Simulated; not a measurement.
# CHFSSe (SMILES FC(S)=[Se]) at CASSCF(2,2)/CRENBL (core potential)

Aim: the vertical singlet–triplet gap of CHFSSe at CASSCF(2,2)/CRENBL (core potential), from 2 runs. 

The calculation is run with an electronic-structure code.

### 1 The molecule

CHFSSe: 5 atoms, total charge 0, spin state singlet. SMILES: `FC(S)=[Se]`. Geometry: relaxed at PBE0-D4/def2-TZVP. This is one conformer, not always the lowest.

Bond lengths: F1–C2 1.328 Å, C2–S3 1.723 Å, C2–Se4 1.755 Å, S3–H5 1.348 Å. Angles: F1–C2–S3 113.2°, F1–C2–Se4 122.6°, S3–C2–Se4 124.2°, C2–S3–H5 96.8°.

### 2 Energy and gradient at CASSCF(2,2)/CRENBL (core potential)

Contents of molecule.yaml:

```yaml
crystal:
  periodic: [false, false, false]
  atoms:
    - {symbol: F, position_ang: [-0.791900, -0.414900, 1.031800]}
    - {symbol: C, position_ang: [-0.378600, -0.195700, -0.210600]}
    - {symbol: S, position_ang: [1.175500, 0.544300, -0.288500]}
    - {symbol: Se, position_ang: [-1.337600, -0.625700, -1.615500]}
    - {symbol: H, position_ang: [1.382600, 0.618400, 1.041400]}
basis:
  gaussian:
    orbitals: CRENBL.json
output: {forces: true}
hamiltonian:
  pseudopotentials: {relativity: none}
correlation:
  active_space: {window: {electrons: 2, orbitals: 2}}
  electrons: all
```

The basis set CRENBL is read from a file made from the Basis Set Exchange's data (not shown).

Launch:

```sh
$ dft run molecule.yaml --threads 1 --pin off --max-ram 2610MiB --events-out events.jsonl --progress --plain --runs-dir runs
```

What it wrote:

```text
Warning: RAYON_NUM_THREADS=1 ignored (pool sized by the plan → 1); use --threads N
Functional definition: HF
  name "HF"
  exchange = exact_x
  correlation = 0
793 factors; integrals over basis functions are off by at most 2.8e-4 eV
mean field evaluation 1: about -4656.1227 eV, gradient 3.0e1 eV
mean field evaluation 2: about -4656.2720 eV, gradient 3.1e1 eV
mean field evaluation 4: about -4659.1543 eV, gradient 2.8e0 eV
mean field evaluation 8: about -4659.2029 eV, gradient 4.0e-1 eV
mean field -4659.20423972 eV, -171.2225976876 hartree, gradient 4.7e-6 eV, S^2 0.000000; 0 other end points of the search recorded, 0 dependent functions left out
reference -4659.20423972 eV, -171.2225976876 hartree; 17, 17 occupied and 67, 67 virtual orbitals, 793 factors
state -4659.92454167 eV, -171.2490682960 hartree
the calculation of the forces begins
Total energy: -4659.92454167 eV, -171.2490682960 hartree
Atom 0 at    -0.791900    -0.414900     1.031800 Å, force    -0.638080    -0.334308     1.694123 eV/Å
Atom 1 at    -0.378600    -0.195700    -0.210600 Å, force    -0.872804    -0.379559    -1.921198 eV/Å
Atom 2 at     1.175500     0.544300    -0.288500 Å, force     1.610202     0.761316     0.214242 eV/Å
Atom 3 at    -1.337600    -0.625700    -1.615500 Å, force    -0.250810    -0.119414     0.011591 eV/Å
Atom 4 at     1.382600     0.618400     1.041400 Å, force     0.151492     0.071965     0.001242 eV/Å
Dipole moment:     0.223169     0.103794     0.124312 e Å
```

Wall time 1.5 s (1 thread of Intel Xeon 6975P-C (Granite Rapids), shared host); peak memory 0.15 GiB.

### 3 The triplet at the same level

Changes to molecule.yaml since step 2:

```diff
@@ -11,3 +11,5 @@
     orbitals: CRENBL.json
-output: {forces: true}
+magnetization:
+  spin_polarized: false
+  initial_magnetization: 2
 hamiltonian:
@@ -17 +19,2 @@
   electrons: all
+output: {forces: true}
```

The basis set CRENBL is read from a file made from the Basis Set Exchange's data (not shown).

Launch:

```sh
$ dft run molecule.yaml --threads 1 --pin off --max-ram 2610MiB --events-out events.jsonl --progress --plain --runs-dir runs
```

What it wrote:

```text
Warning: RAYON_NUM_THREADS=1 ignored (pool sized by the plan → 1); use --threads N
[... 4 set-up lines as earlier in the session ...]
793 factors; integrals over basis functions are off by at most 2.8e-4 eV
mean field evaluation 1: about -4655.8571 eV, gradient 2.2e1 eV
mean field evaluation 2: about -4655.8653 eV, gradient 2.2e1 eV
mean field evaluation 4: about -4657.6049 eV, gradient 3.0e0 eV
mean field evaluation 8: about -4657.6539 eV, gradient 2.4e-1 eV
mean field evaluation 16: about -4657.6134 eV, gradient 4.4e-1 eV
mean field evaluation 32: about -4657.4481 eV, gradient 2.3e-4 eV
mean field evaluation 64: about -4655.5601 eV, gradient 1.9e1 eV
mean field -4657.65416721 eV, -171.1656335737 hartree, gradient 3.4e-6 eV, S^2 2.000000; 7 other end points of the search recorded, 0 dependent functions left out
reference -4657.65416721 eV, -171.1656335737 hartree; 18, 16 occupied and 66, 68 virtual orbitals, 793 factors
state -4657.65416721 eV, -171.1656335737 hartree
the calculation of the forces begins
Total energy: -4657.65416721 eV, -171.1656335737 hartree
Atom 0 at    -0.791900    -0.414900     1.031800 Å, force    -1.371114    -0.692423     2.223890 eV/Å
Atom 1 at    -0.378600    -0.195700    -0.210600 Å, force     1.674884     0.775434     1.123049 eV/Å
Atom 2 at     1.175500     0.544300    -0.288500 Å, force     2.044811     0.976443    -0.256466 eV/Å
Atom 3 at    -1.337600    -0.625700    -1.615500 Å, force    -2.371972    -1.071591    -3.036378 eV/Å
Atom 4 at     1.382600     0.618400     1.041400 Å, force     0.023390     0.012136    -0.054096 eV/Å
Dipole moment:     0.038606     0.018467    -0.005771 e Å
```

Run time: 2.2 s. Hardware: 1 thread of Intel Xeon 6975P-C (Granite Rapids), shared host; peak memory 0.15 GiB.

### 4 Summary of results

Level: CASSCF(2,2)/CRENBL (core potential).

| quantity | value |
| --- | --- |
| singlet: total energy | -171.24907 Eh |
| singlet: dipole moment (correlated density) | 1.32 D |
| singlet: largest force on an atom | 2.144 eV/Å |
| triplet: total energy | -171.16563 Eh |
| triplet: dipole moment (correlated density) | 0.21 D |
| triplet: largest force on an atom | 3.999 eV/Å |
| vertical energy of the triplet above the singlet | 2.270 eV |

In words: At this shape the triplet lies 2.27 eV (52 kcal/mol) above the singlet. The largest force (singlet) is 2.14 eV/Å: the shape isn't a stationary point for this species at this level. Mulliken charges (singlet) run from -0.26 on C2 to +0.27 on Se4; they depend strongly on the basis.
